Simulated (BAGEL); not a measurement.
# CH3BF2O (SMILES COB(F)F): HF/3-21G (density fitting with qzvpp-jkfit)

Aim: the vertical singlet–triplet gap of CH3BF2O at HF/3-21G (density fitting with qzvpp-jkfit), from 2 runs. 

The results are computed with BAGEL 1.2.2.

1 further run of the same task is left out (set aside as unsound or not needed).

## 1. The molecule

CH3BF2O: 8 atoms, total charge 0, spin state singlet. As SMILES, `COB(F)F`. The coordinates come from a PBE0-D4/def2-TZVP relaxation.

Bond lengths: C1–O2 1.417 Å, O2–B3 1.338 Å, B3–F4 1.321 Å, B3–F5 1.328 Å, C1–H6 1.091 Å, C1–H7 1.091 Å, C1–H8 1.091 Å. Angles: C1–O2–B3 122.7°, O2–B3–F4 119.2°, O2–B3–F5 123.0°, F4–B3–F5 117.8°, O2–C1–H6 108.6°, O2–C1–H7 108.6°, O2–C1–H8 111.8°, H6–C1–H7 108.9°, H6–C1–H8 109.4°, H7–C1–H8 109.4°.

## 2. The energy at HF/3-21G (density fitting with qzvpp-jkfit)

File input.json:

```json
{ "bagel" : [

{
  "title" : "molecule",
  "basis" : "3-21g",
  "df_basis" : "qzvpp-jkfit",
  "angstrom" : "true",
  "geometry" : [
    { "atom" : "C", "xyz" : [      -0.803100,      -0.094400,       0.714000 ] },
    { "atom" : "O", "xyz" : [      -0.293000,      -0.345500,      -0.583700 ] },
    { "atom" : "B", "xyz" : [       0.930000,       0.038400,      -0.966200 ] },
    { "atom" : "F", "xyz" : [       1.335400,      -0.232500,      -2.193400 ] },
    { "atom" : "F", "xyz" : [       1.768700,       0.686400,      -0.165400 ] },
    { "atom" : "H", "xyz" : [      -1.712800,       0.500500,       0.621100 ] },
    { "atom" : "H", "xyz" : [      -1.050300,      -1.048800,       1.181000 ] },
    { "atom" : "H", "xyz" : [      -0.082800,       0.438800,       1.336900 ] }
  ]
},

{ "title" : "hf" },

{ "title" : "print", "file" : "orbitals.molden", "orbitals" : "true" }

]}
```

The run is started by

```console
$ BAGEL_NUM_THREADS=1 BAGEL input.json > input.out
```

What it wrote:

```text
* using 1 threads per process

  ===============================================================
  ===============================================================

  *** Geometry ***

  { "atom" : "C", "xyz" : [     -1.517639,     -0.178390,      1.349264 ] },
  { "atom" : "O", "xyz" : [     -0.553690,     -0.652900,     -1.103033 ] },
  { "atom" : "B", "xyz" : [      1.757445,      0.072565,     -1.825853 ] },
  { "atom" : "F", "xyz" : [      2.523540,     -0.439361,     -4.144925 ] },
  { "atom" : "F", "xyz" : [      3.342359,      1.297108,     -0.312561 ] },
  { "atom" : "H", "xyz" : [     -3.236723,      0.945808,      1.173709 ] },
  { "atom" : "H", "xyz" : [     -1.984779,     -1.981945,      2.231767 ] },
  { "atom" : "H", "xyz" : [     -0.156469,      0.829212,      2.526375 ] },

  Number of auxiliary basis functions:      435

  Since a DF basis is specified, we compute 2- and 3-index integrals:
    o Being stored without compression. Storage requirement is 0.009 GB

  Number of basis functions:       51
  Number of electrons      :       40

    * METHOD: MOLECULE                             0.11

  *** RHF ***

  === Nuclear Repulsion ===
   172.7464746966

      * DIIS with orbital gradients will be used.

  === RHF iteration (3-21g) ===
      0       -336.23017245          0.02931202           0.02
      1       -336.35435373          0.01560614           0.02
      2       -336.39074945          0.00118462           0.02
      3       -336.39117291          0.00025901           0.02
      4       -336.39118701          0.00008122           0.02
      5       -336.39118933          0.00002058           0.02
      6       -336.39118954          0.00000654           0.02
      7       -336.39118956          0.00000186           0.02
      8       -336.39118956          0.00000065           0.02
      9       -336.39118956          0.00000027           0.02
     10       -336.39118956          0.00000008           0.02
     11       -336.39118956          0.00000004           0.02
     12       -336.39118956          0.00000001           0.02
    * SCF iteration converged.

    * Permanent dipole moment:
           (    0.574384,    -0.115364,    -0.998014) a.u.

    * METHOD: HF                                   0.38

    * METHOD: PRINT                                0.00

  ===============================================================
```

Run time: 0.66 s. Hardware: 1 thread of Arm Neoverse V2, shared host; peak memory 0.081 GiB.

## 3. The triplet, same level

File input.json:

```json
{ "bagel": [

{
  "title": "molecule",
  "basis": "3-21g",
  "df_basis": "qzvpp-jkfit",
  "angstrom": true,
  "geometry": [
    { "atom": "C", "xyz": [      -0.803100,      -0.094400,       0.714000 ] },
    { "atom": "O", "xyz": [      -0.293000,      -0.345500,      -0.583700 ] },
    { "atom": "B", "xyz": [       0.930000,       0.038400,      -0.966200 ] },
    { "atom": "F", "xyz": [       1.335400,      -0.232500,      -2.193400 ] },
    { "atom": "F", "xyz": [       1.768700,       0.686400,      -0.165400 ] },
    { "atom": "H", "xyz": [      -1.712800,       0.500500,       0.621100 ] },
    { "atom": "H", "xyz": [      -1.050300,      -1.048800,       1.181000 ] },
    { "atom": "H", "xyz": [      -0.082800,       0.438800,       1.336900 ] }
  ]
},

{ "title": "uhf", "nopen": 2 },

{ "title": "print", "file": "orbitals.molden", "orbitals": true }

]}
```

The run is started by

```console
$ BAGEL_NUM_THREADS=1 BAGEL input.json > input.out
```

What it wrote:

```text
* using 1 threads per process

  ===============================================================
  ===============================================================

  *** Geometry ***

  { "atom" : "C", "xyz" : [     -1.517639,     -0.178390,      1.349264 ] },
  { "atom" : "O", "xyz" : [     -0.553690,     -0.652900,     -1.103033 ] },
  { "atom" : "B", "xyz" : [      1.757445,      0.072565,     -1.825853 ] },
  { "atom" : "F", "xyz" : [      2.523540,     -0.439361,     -4.144925 ] },
  { "atom" : "F", "xyz" : [      3.342359,      1.297108,     -0.312561 ] },
  { "atom" : "H", "xyz" : [     -3.236723,      0.945808,      1.173709 ] },
  { "atom" : "H", "xyz" : [     -1.984779,     -1.981945,      2.231767 ] },
  { "atom" : "H", "xyz" : [     -0.156469,      0.829212,      2.526375 ] },

  Number of auxiliary basis functions:      435

  Since a DF basis is specified, we compute 2- and 3-index integrals:
    o Being stored without compression. Storage requirement is 0.009 GB

  Number of basis functions:       51
  Number of electrons      :       40

    * METHOD: MOLECULE                             0.11

  *** Open-shell HF ***

  === Nuclear Repulsion ===
   172.7464746966

      * DIIS with orbital gradients will be used.

  === UHF iteration (3-21g) ===
      0       -335.77190132          0.05804647           0.05
      1       -335.93239698          0.03547413           0.05
      2       -335.98086400          0.01933620           0.06
      3       -336.00169897          0.00448644           0.05
      4       -336.01130870          0.00208966           0.05
      5       -336.01290419          0.00087315           0.05
      6       -336.01342896          0.00025877           0.04
      7       -336.01355324          0.00014493           0.04
      8       -336.01361449          0.00010843           0.04
      9       -336.01365106          0.00006196           0.04
     10       -336.01366334          0.00004309           0.04
     11       -336.01366946          0.00003143           0.05
     12       -336.01367136          0.00001985           0.04
     13       -336.01367226          0.00001053           0.04
     14       -336.01367249          0.00000356           0.04
     15       -336.01367252          0.00000243           0.04
     16       -336.01367254          0.00000181           0.04
     17       -336.01367255          0.00000148           0.04
     18       -336.01367255          0.00000148           0.05
     19       -336.01367256          0.00000150           0.04
     20       -336.01367255          0.00000141           0.04
     21       -336.01367255          0.00000124           0.04
     22       -336.01367254          0.00000098           0.04
     23       -336.01367254          0.00000075           0.04
     24       -336.01367254          0.00000062           0.04
     25       -336.01367254          0.00000051           0.04
     26       -336.01367254          0.00000039           0.04
     27       -336.01367254          0.00000034           0.04
     28       -336.01367254          0.00000031           0.04
     29       -336.01367254          0.00000028           0.04
     30       -336.01367254          0.00000026           0.04
     31       -336.01367254          0.00000024           0.05
     32       -336.01367254          0.00000021           0.04
     33       -336.01367254          0.00000021           0.04
     34       -336.01367254          0.00000021           0.04
     35       -336.01367254          0.00000021           0.04
     36       -336.01367254          0.00000021           0.05
     37       -336.01367254          0.00000022           0.05
     38       -336.01367254          0.00000021           0.04
     39       -336.01367254          0.00000021           0.04
     40       -336.01367254          0.00000021           0.05
     41       -336.01367254          0.00000022           0.05
     42       -336.01367254          0.00000021           0.05
     43       -336.01367254          0.00000022           0.04
     44       -336.01367254          0.00000020           0.05
     45       -336.01367254          0.00000018           0.05
     46       -336.01367254          0.00000016           0.05
     47       -336.01367254          0.00000011           0.05
     48       -336.01367254          0.00000008           0.05
     49       -336.01367254          0.00000007           0.05
     50       -336.01367254          0.00000004           0.05
     51       -336.01367254          0.00000003           0.05
     52       -336.01367254          0.00000003           0.05
     53       -336.01367254          0.00000003           0.05
     54       -336.01367254          0.00000003           0.05
     55       -336.01367254          0.00000002           0.05
     56       -336.01367254          0.00000002           0.05
     57       -336.01367254          0.00000002           0.04
     58       -336.01367254          0.00000002           0.05
     59       -336.01367254          0.00000002           0.05
     60       -336.01367254          0.00000001           0.05
    * SCF iteration converged.

    * S^2 (UHF) is 2.0079

    * Permanent dipole moment:
           (    0.378796,     0.078602,    -0.230518) a.u.

    * METHOD: UHF                                  2.86

    * METHOD: PRINT                                0.00

  ===============================================================
```

Wall time 3.3 s (1 thread of Arm Neoverse V2, shared host); peak memory 0.081 GiB.

## 4. What came out

At HF/3-21G (density fitting with qzvpp-jkfit):

```
                                        quantity          value
                           singlet: total energy  -336.39119 Eh
                          singlet: dipole moment         2.94 D
                            singlet: HOMO energy      -13.26 eV
                            singlet: LUMO energy        6.06 eV
                          singlet: HOMO–LUMO gap       19.32 eV
                           triplet: total energy  -336.01367 Eh
                          triplet: dipole moment         1.14 D
                                   triplet: ⟨S²⟩          2.008
vertical energy of the triplet above the singlet      10.273 eV
```

What this shows: At this shape the triplet lies 10.27 eV (237 kcal/mol) above the singlet.
